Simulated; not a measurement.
# Tl2S: a trial structure relaxed, part 2 of 3

Where does Tl2S go from the start given, random cell with space group Cmcm (No. 63)?

DFT PBE, scalar-relativistic, plane waves, PAW. The steps go on from the part before.

### 3 Coarse relaxation

Input file input.yaml:

```yaml
crystal:
  lattice:
    - [-1.8665972996, 1.8665972996, 6.4611836425]
    - [1.8665972996, -1.8665972996, 6.4611836425]
    - [1.8665972996, 1.8665972996, -6.4611836425]
  atoms:
    - { symbol: Tl, position: [0.6291796754, 0.6291796754, 0.0] }
    - { symbol: Tl, position: [0.3708203246, 0.3708203246, 0.0] }
    - { symbol: S, position: [0.0, 0.0, 0.0] }
basis:
  ecutwfc: 420
kpoints:
  mp_grid: { grid: [6, 6, 6] }
hamiltonian:
  xc: pbe
scf:
  occupations: { method: gaussian, width: 0.1 }
  lower_state_search: "off"
output:
  forces: true
  stress: true
  eigenvalues: true
relax:
  adjacent_minimum: "off"
  f_tol: 0.04
  max_steps: 70
  cell: { stress_tol: 0.4 }
```

The run is started by

```console
> dft run input.yaml --threads 1 --pin off --max-ram 2560MiB --backend cpu --events-out ev --progress --plain --runs-dir out
```

The program printed:

```text
Warning: RAYON_NUM_THREADS=1 ignored (pool sized by the plan → 1); use --threads N
basis.fft_grid_basis auto: the FFT boxes are laid along the combinations [[1, 0, 1], [0, 1, 1], [0, 0, 1]] of the cell's own vectors, 3.733, 3.733 and 6.980 Å long. The dense box has 25×25×48 points. Along the cell's own vectors, as sized, it would have 48×48×48, 3.69 times as many. Of the 16 symmetry operations that the crystal satisfies within crystal.symmetry.tolerance (time reversal apart; of a slab, those that keep its plane) the dense box along the cell's own vectors carries 16, and the one as laid loses 12 of those. basis.fft_grid_basis: typed keeps the cell's own vectors: state it where this run's energies or levels are differenced outside the engine with another run's, or held beside a run that keeps those vectors.
Engine: dft, aarch64-unknown-linux-gnu
Pseudopotentials: kind: paw
Pseudopotential: Tl, paw, valence charge 13, recommended cutoff 420 eV (normal), Tl.paw
Pseudopotential: S, paw, valence charge 6, recommended cutoff 420 eV (normal), S.paw
Functional definition: PBE
  parameter kappa = 0.804
  parameter beta = 0.06672455060314922
  exchange = pbe_x(kappa = kappa, mu = beta*pi^2/3)
  correlation = pbe_c(beta = beta)
Crystal: 3 atoms, lattice volume = 90.048 Å³
Basis set: ecut = 420 eV, 1729 PW (Γ), FFT grids on a1+a3, a2+a3, a3, exchange–correlation on 50×50×96 points (8 copies of the dense FFT grid, shifted against one another)
Bands: 20, of which v1, the nominal top of the filled ones, is band 16 counted from 1 (15 counted from 0)
Symmetry: 16 space group operations
Space group: I4/mmm (ITA 139), of the structure as read, at distance tolerance 4.5e-5 Å
k-points: 30 of 216
Non-local potential: Tl, projectors of the file, l = 0: 2, l = 1: 2, l = 2: 2, l = 3: 1
Non-local potential: S, projectors of the file, l = 0: 2, l = 1: 2, l = 2: 2
PAW form: soft (Blöchl's): semilocal exchange-correlation on the pseudo side does not see the compensation charge
PAW one-centre angular grid: Tl, 590 points (default); XC on 64 Gauss nodes
PAW one-centre angular grid: S, 110 points (default); XC on 64 Gauss nodes
Initial density: superposition of atomic densities (neutral atoms: chi_scale 0, normalization atom), corrected by the library's trained network
Initial wavefunctions: pseudopotential atomic-orbital guess
Functional: x = pbe(κ = 0.804, μ = 0.2195149727645171), c = pbe(β = 0.06672455060314922)
SCF iter   1: F=—  HF=-23791.171837 eV  |F-HF|=—  |Δ(HF+E_count)|=         —  Δρ=1.82e-3  dr2=2.63e-3  ethr=1.77e-3  ⟨swp⟩=5.3  Hψ=2643  notcnv=0
preconditioner: auto → Resta (q_TF=auto, 2.296 Å⁻¹)  ε∞=4.5  [insulator: Δε(μ)=0.230 eV  Ē_g=11.821 eV  σ=0.100 eV  W_gap=0.90  n_scr=20 (ndim 8)  ℏωp=22.1 eV  f_vac=0.000  D(μ)=0.03/eV (n_scr^D=0)  ε∞_Penn≈4.5]
SCF iter   2: F=—  HF=-23791.169563 eV  |F-HF|=—  |Δ(HF+E_count)|=   2.27e-3  Δρ=1.02e-3  dr2=7.37e-4  ethr=8.23e-6  ⟨swp⟩=2.2  Hψ=1268  notcnv=0
SCF iter   3: F=—  HF=-23791.169566 eV  |F-HF|=—  |Δ(HF+E_count)|=   3.36e-6  Δρ=2.93e-4  dr2=8.46e-5  ethr=2.30e-6  ⟨swp⟩=2.1  Hψ=1064  notcnv=0
SCF iter   4: F=—  HF=-23791.169712 eV  |F-HF|=—  |Δ(HF+E_count)|=   1.46e-4  Δρ=7.02e-5  dr2=1.06e-5  ethr=2.64e-7  ⟨swp⟩=2.0  Hψ=1080  notcnv=0
SCF iter   5: F=—  HF=-23791.169715 eV  |F-HF|=—  |Δ(HF+E_count)|=   3.11e-6  Δρ=1.88e-5  dr2=7.69e-7  ethr=3.32e-8  ⟨swp⟩=3.0  Hψ=1092  notcnv=0
SCF iter   6: F=-23791.169716 eV  HF=-23791.169716 eV  |F-HF|=5.22e-8  |Δ(HF+E_count)|=   6.15e-7  Δρ=7.91e-6  dr2=9.81e-8  ethr=3.13e-10  ⟨swp⟩=3.0  Hψ=2431  notcnv=0
SCF 1 converged in 6 iterations: F = -23791.169716 eV  dr2 = 9.81e-8
relax step   1: F+E_penalty+E_count = -23791.16971565 eV  Δ(F+E_penalty+E_count) = +0.000e0 eV  max|allowed force component| = 2.138e-2 eV/Å  Δτ_max = 0.0000 Å  P = -0.104 GPa  Ω = 90.048 Å³  (6 SCF iters, dr2 threshold 1.00e-7 eV, accepted)
Initial density: handed on by an earlier stage of this run
Initial wavefunctions: pseudopotential atomic-orbital guess (no wavefunctions were taken with the density)
iter 1 solved again at ethr=8.77e-7 eV; its pass at ethr=3.10e-3 eV (dr2=2.81e-4 eV) is discarded
SCF iter   1: F=—  HF=-23791.169607 eV  |F-HF|=—  |Δ(HF+E_count)|=         —  Δρ=9.21e-6  dr2=1.21e-7  ethr=8.77e-7  ⟨swp⟩=2.9  Hψ=4040  notcnv=0
eigensolver tolerance schedule: the retry pair's looser diagonalisation over-reported the residual by 2309.55 of it (diagonalisation noise at 1.89 of the residual, at the tolerance the schedule requests for it); recorded, not acted on — ethr = c·dr2/N_el stays at c = 1.0e-1
preconditioner: auto → Resta (q_TF=auto, 2.296 Å⁻¹)  ε∞=4.5  [insulator: Δε(μ)=0.238 eV  Ē_g=11.819 eV  σ=0.100 eV  W_gap=0.91  n_scr=20 (ndim 8)  ℏωp=22.1 eV  f_vac=0.000  D(μ)=0.03/eV (n_scr^D=0)  ε∞_Penn≈4.5]
SCF iter   2: F=—  HF=-23791.169716 eV  |F-HF|=—  |Δ(HF+E_count)|=   1.09e-4  Δρ=2.60e-6  dr2=1.21e-8  ethr=3.80e-10  ⟨swp⟩=2.4  Hψ=1117  notcnv=0
SCF iter   3: F=—  HF=-23791.169716 eV  |F-HF|=—  |Δ(HF+E_count)|=   5.46e-9  Δρ=1.69e-6  dr2=4.18e-9  ethr=6.00e-12  ⟨swp⟩=5.1  Hψ=2570  notcnv=0
SCF iter   4: F=-23791.169716 eV  HF=-23791.169716 eV  |F-HF|=3.82e-10  |Δ(HF+E_count)|=   5.38e-9  Δρ=4.51e-7  dr2=3.47e-10  ethr=6.00e-12  ⟨swp⟩=4.0  Hψ=1912  notcnv=0
SCF 2 converged in 4 iterations: F = -23791.169716 eV  dr2 = 3.47e-10
relax step   2: F+E_penalty+E_count = -23791.16971570 eV  Δ(F+E_penalty+E_count) = -5.213e-8 eV  max|allowed force component| = 2.141e-2 eV/Å  Δτ_max = 0.0000 Å  P = -0.105 GPa  Ω = 90.048 Å³  stress off target by 2.84e-1 GPa  SCF on the basis re-selected at this cell (its energy is not comparable with the rows above)  (4 SCF iters)
basis re-selected at this cell: Δ(F+E_penalty+E_count) = -5.213e-8 eV, ΔP = -0.000 GPa vs the last step (what re-selecting the basis moved, of the pressure what is left beyond the Pulay correction that the steps carried, after the strain that the cell walked since its last selection, with what the two solves' SCF thresholds leave and, on support functions, any second-order correction that the steps lacked; it is no measure of the basis error at this ecutwfc). This SCF's stress stands 2.84e-1 GPa from its target on what of the cell is left free (relax.cell.stress_tol is 4.00e-1 GPa) and its largest allowed force component is 2.14e-2 eV/Å (relax.f_tol is 4.00e-2 eV/Å): within both
SCF converged after 4 iterations
Free energy (F): -23791.169716 eV
Harris-Foulkes:  -23791.169716 eV  (|F-HF|=3.82e-10)
Internal energy: -23791.169585 eV  (E = F + TS)
E sigma→0 (E₀):  -23791.169650 eV
Entropy (-TS):   -0.000131 eV (-0.044 meV/atom)
Fermi energy:    7.224457 eV
--- Per-component energies (eV) ---
  E_band       = -48.003872
  E_kinetic    = 770.346518
  E_local      = -2172.959006  (includes V_loc(G=0)·N_el)
  E_nonlocal   = 663.729478
  E_hartree    = 804.365851
  E_xc         = -558.243379
  E_vxc        = -370.783476  (∫ρ·V_xc dr)
  E_paw        = -20926.480405  (= ΣΔE_a)
  E_vpaw       = -547.069394  (= ΣTr[D̂ρ^β])
  E_aug_tail   = 0.000068  (compensation charges beyond the density's cutoff)
  E_ewald      = -2371.928709
  E_smearing   = -0.000131  (= −TS)
  E_closure    = -0.000000  (closes the sum)
  Σ components = -23791.169716   (vs F -23791.169716, Δ=0.00e0)
--- Forces (eV/Å), atoms counted from 1 ---
  atom   1  Tl     0.00000000    -0.00000000    -0.02140570
  atom   2  Tl     0.00000000    -0.00000000     0.02140570
  atom   3  S     -0.00000000    -0.00000000    -0.00000000
  max |Σ_I F_I| component: 6.94e-18 eV/Å
--- Stress (GPa, compression-positive) ---
       -0.283962      -0.000000       0.000000
       -0.000000      -0.283962      -0.000000
        0.000000      -0.000000       0.254174
  P = ⅓ Tr σ = -0.1046 GPa (-1.046 kbar)
--- Band table (eV; the first three rows and the last of 30) ---
  k-point 0: bands = ["-5.2164", "-4.1420", "-4.0873", "-4.0847", "-3.9185", "-3.9010", "-3.9010", "-3.8309", "-3.8309", "-3.8051", "-3.7728", "0.9094", "1.1660", "6.0591", "6.0591", "7.1060", "7.3444", "12.0830", "12.0830", "13.5069"]
  k-point 1: bands = ["-5.0442", "-4.1158", "-4.0075", "-3.9976", "-3.9175", "-3.8659", "-3.8591", "-3.8547", "-3.8307", "-3.8124", "-3.7685", "0.9308", "1.6728", "5.1483", "5.4092", "6.4406", "9.0410", "10.2978", "12.2246", "12.3178"]
  k-point 2: bands = ["-4.8332", "-4.0741", "-3.9991", "-3.9872", "-3.9535", "-3.9085", "-3.8277", "-3.8003", "-3.7960", "-3.7353", "-3.3323", "1.2037", "3.0347", "4.3640", "5.4780", "5.6625", "7.4568", "8.3066", "10.6882", "12.0045"]
  k-point 29: bands = ["-5.1840", "-4.1638", "-4.1141", "-4.0578", "-3.9637", "-3.9637", "-3.8725", "-3.7894", "-3.7885", "-3.7648", "-3.7648", "-0.0622", "2.2783", "6.0074", "6.0074", "6.1050", "10.0759", "10.9948", "13.2799", "13.2799"]
--- Relaxed structure (1 steps of the walk, 1 accepted, 1 SCFs on fresh bases) ---
  F+E_penalty+E_count = -23791.16971570 eV   max|allowed force component| = 2.141e-2 eV/Å   (the final SCF, on the basis selected at the relaxed cell)
  cell:  # Å, volume = 90.0478 Å³
    - [-1.8665972996, 1.8665972996, 6.4611836425]
    - [1.8665972996, -1.8665972996, 6.4611836425]
    - [1.8665972996, 1.8665972996, -6.4611836425]
  atoms:
    - { symbol: Tl, position: [0.6291796754, 0.6291796754, 0.0] }
    - { symbol: Tl, position: [0.37082032460000003, 0.37082032460000003, 0.0] }
    - { symbol: S, position: [0.0, 0.0, 0.0] }
```

Wall time 5.9 s (1 thread of Arm Neoverse V1, shared host); peak memory 0.35 GiB.

Step by step:

| step | E - E(step 1) (eV/cell) | largest force component (eV/Å) | pressure (GPa) | volume (Å³) |
| --- | --- | --- | --- | --- |
| 1 | 0.0000 | 0.0214 | -0.10 | 90.05 |
| 2 | 0.0000 | 0.0214 | -0.10 | 90.05 |

Step 1 is the start. Step 2 repeats the geometry before it on a plane-wave basis chosen anew for that cell, so its energy need not be comparable with the rows above.

Lengths and angles in the start's conventional setting:

|  | before | after | change |
| --- | --- | --- | --- |
| a (Å) | 3.733 | 3.733 | 0.0 % |
| b (Å) | 3.733 | 3.733 | 0.0 % |
| c (Å) | 12.922 | 12.922 | 0.0 % |
| volume (Å³/atom) | 30.02 | 30.02 | 0.0 % |
| shortest distance (Å) | 3.123 | 3.123 | 0.0 % |
| space group (0.01 Å) | I4/mmm | I4/mmm | same |

The run keeps the 16 symmetry operations of the start, so it could not have lowered the symmetry.

[end of part 2 of 3]
